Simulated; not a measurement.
# F started on an O site and a Si vacancy in alpha-quartz SiO2, 71 atoms, charge 0

How does the host give way around this defect, what does it cost to form, and which levels does it put into the gap? The levels of theory are PBEsol and HSE06.

Program: an electronic-structure code, PAW, plane waves. These are calculated values, not measurements.

### Step 1. The starting cell

71 atoms (23 Si, 47 O, 1 F); a = 9.902 Å, b = 9.902 Å, c = 10.886 Å, α = 90.00°, β = 90.00°, γ = 120.00°. All atoms were shaken off their sites by about 0.02 Å along each axis. Defect site 1: (0.427, 0.294, 0.440). Defect site 2: (0.500, 0.235, 0.333). Starting moments add up to 1 μB.

The runs, in order: (2) PBEsol relaxation at the single k point (¼, ¼, ¼), on 7 threads of Arm Neoverse-V2; (3) HSE06 single point at the single k point (¼, ¼, ¼), on 7 threads of Arm Neoverse-V2.

### Step 2. Relaxation of the positions (PBEsol)

File in.yaml:

```yaml
crystal:
  lattice:
    - [9.901639, 0.000000, 0.000000]
    - [-4.950819, 8.575071, 0.000000]
    - [0.000000, 0.000000, 10.885880]
  atoms:
    - { symbol: Si, position: [0.234450, 0.001060, 0.168161] }
    - { symbol: Si, position: [0.235137, 0.001477, 0.666378] }
    - { symbol: Si, position: [0.232000, 0.500228, 0.168832] }
    - { symbol: Si, position: [0.233851, 0.499248, 0.669798] }
    - { symbol: Si, position: [0.737622, 0.001464, 0.163625] }
    - { symbol: Si, position: [0.730036, 0.995317, 0.665621] }
    - { symbol: Si, position: [0.738397, 0.502640, 0.161744] }
    - { symbol: Si, position: [0.739681, 0.501386, 0.670032] }
    - { symbol: Si, position: [0.999946, 0.233117, 0.334205] }
    - { symbol: Si, position: [0.002667, 0.237159, 0.830608] }
    - { symbol: Si, position: [0.997300, 0.734407, 0.332665] }
    - { symbol: Si, position: [0.998645, 0.733002, 0.831065] }
    - { symbol: Si, position: [0.501420, 0.234064, 0.829801] }
    - { symbol: Si, position: [0.500956, 0.736720, 0.333663] }
    - { symbol: Si, position: [0.500022, 0.734139, 0.833776] }
    - { symbol: Si, position: [0.263273, 0.265533, 0.001715] }
    - { symbol: Si, position: [0.264997, 0.263612, 0.496458], spin: 0.2 }
    - { symbol: Si, position: [0.264415, 0.766459, 0.998828] }
    - { symbol: Si, position: [0.266190, 0.767956, 0.501304] }
    - { symbol: Si, position: [0.763006, 0.262821, 0.996638] }
    - { symbol: Si, position: [0.761391, 0.267679, 0.499202] }
    - { symbol: Si, position: [0.761345, 0.766054, 0.002964] }
    - { symbol: Si, position: [0.766051, 0.765817, 0.502935] }
    - { symbol: O, position: [0.203802, 0.133342, 0.105088] }
    - { symbol: O, position: [0.206571, 0.131024, 0.609044] }
    - { symbol: O, position: [0.202127, 0.632213, 0.104561] }
    - { symbol: O, position: [0.209467, 0.631729, 0.605592] }
    - { symbol: O, position: [0.707397, 0.136587, 0.111292] }
    - { symbol: O, position: [0.708776, 0.134798, 0.607459] }
    - { symbol: O, position: [0.703769, 0.632165, 0.106745] }
    - { symbol: O, position: [0.705003, 0.633300, 0.606993] }
    - { symbol: O, position: [0.366775, 0.071210, 0.275854], spin: 0.2 }
    - { symbol: O, position: [0.369237, 0.076312, 0.771402] }
    - { symbol: O, position: [0.366981, 0.574935, 0.271506] }
    - { symbol: O, position: [0.367652, 0.573209, 0.772492] }
    - { symbol: O, position: [0.871324, 0.075314, 0.273984] }
    - { symbol: O, position: [0.865802, 0.067888, 0.772559] }
    - { symbol: O, position: [0.864254, 0.572702, 0.275906] }
    - { symbol: O, position: [0.864776, 0.573545, 0.775866] }
    - { symbol: O, position: [0.423611, 0.290014, 0.942702] }
    - { symbol: O, position: [0.425716, 0.793774, 0.440515] }
    - { symbol: O, position: [0.430487, 0.790838, 0.939693] }
    - { symbol: O, position: [0.920026, 0.288852, 0.442124] }
    - { symbol: O, position: [0.923293, 0.294234, 0.940740] }
    - { symbol: O, position: [0.928044, 0.794716, 0.441611] }
    - { symbol: O, position: [0.925375, 0.793195, 0.942166] }
    - { symbol: O, position: [0.137279, 0.207315, 0.390742] }
    - { symbol: O, position: [0.135196, 0.207849, 0.893350] }
    - { symbol: O, position: [0.134447, 0.707996, 0.395359] }
    - { symbol: O, position: [0.133863, 0.705898, 0.890923] }
    - { symbol: O, position: [0.635043, 0.209478, 0.389335], spin: 0.2 }
    - { symbol: O, position: [0.635957, 0.207498, 0.892107] }
    - { symbol: O, position: [0.631503, 0.702369, 0.393843] }
    - { symbol: O, position: [0.633853, 0.704323, 0.891423] }
    - { symbol: O, position: [0.075689, 0.364579, 0.226831] }
    - { symbol: O, position: [0.071081, 0.366649, 0.728984] }
    - { symbol: O, position: [0.074646, 0.866739, 0.224713] }
    - { symbol: O, position: [0.075397, 0.866679, 0.727820] }
    - { symbol: O, position: [0.569355, 0.364898, 0.222416], spin: 0.2 }
    - { symbol: O, position: [0.567757, 0.362289, 0.727960] }
    - { symbol: O, position: [0.574880, 0.870188, 0.227806] }
    - { symbol: O, position: [0.570237, 0.862624, 0.725950] }
    - { symbol: O, position: [0.291896, 0.424410, 0.059384] }
    - { symbol: O, position: [0.291904, 0.422606, 0.558954] }
    - { symbol: O, position: [0.294886, 0.924473, 0.061082] }
    - { symbol: O, position: [0.292826, 0.929609, 0.558465] }
    - { symbol: O, position: [0.786826, 0.423438, 0.059281] }
    - { symbol: O, position: [0.793116, 0.423797, 0.559766] }
    - { symbol: O, position: [0.795675, 0.928499, 0.060141] }
    - { symbol: O, position: [0.792773, 0.927946, 0.559232] }
    - { symbol: F, position: [0.430044, 0.291082, 0.441019], spin: 0.2 }
  symmetry: { detect: false }
kpoints:
  mp_grid: { grid: [1, 1, 1], shift: [0.25, 0.25, 0.25] }
hamiltonian:
  xc: pbesol
magnetization:
  spin_polarized: true
scf:
  occupations: { method: fermi_dirac, width: 0.01 }
relax:
  f_tol: 0.03
  max_steps: 80
  escape_saddle: false
  adjacent_minimum: "off"
output:
  forces: true
  eigenvalues: true
  populations: true
```

Run with:

```bash
$ dft run in.yaml --threads 7 --pin off --max-ram 26600MiB --runs-dir r --events-out ev --progress --plain
```

After this run come: HSE06 single point.

Q: Predict the outcome of this session. Wanted: for each run, formation energy; host gap; top filled to lowest empty; moment.

**Answer**, as computed:

| level | time | formation energy (eV) | host gap (eV) | top filled to lowest empty (eV) | moment (μB) |
| --- | --- | --- | --- | --- | --- |
| PBEsol, relaxation | 3.3 min (7 CPU threads) | 12.76 | 5.75 | 0.43 | 3.00 |
| HSE06 | 14 min (7 CPU threads) | 13.30 | 7.72 | 2.59 | 3.00 |

| quantity | value |
| --- | --- |
| relaxation | 10 recorded steps, 1.88 eV gained |
| largest shift | 0.51 Å (O51) |
| largest local moment | +1.03 μB on O |

**In words.** The relaxation lowers the energy by 1.88 eV; the largest shift is 0.51 Å (O51). The formation energy goes from 12.76 eV (PBEsol) to 13.30 eV (HSE06). The reservoirs are the elements' reference phases; where the defect changes the composition, the value depends on that choice. HSE06 puts 5 localised levels over 0.1 eV inside the gap, at 0.44 (filled), 0.60 (filled), 3.19 (empty), 4.16 (empty) eV (the lowest four), the tightest of them shared by about 2 atoms. The host's edges were read at Γ, so band-like levels at this k point need not coincide with them. One k point and a cell of this size can leave errors of several tenths of an eV.
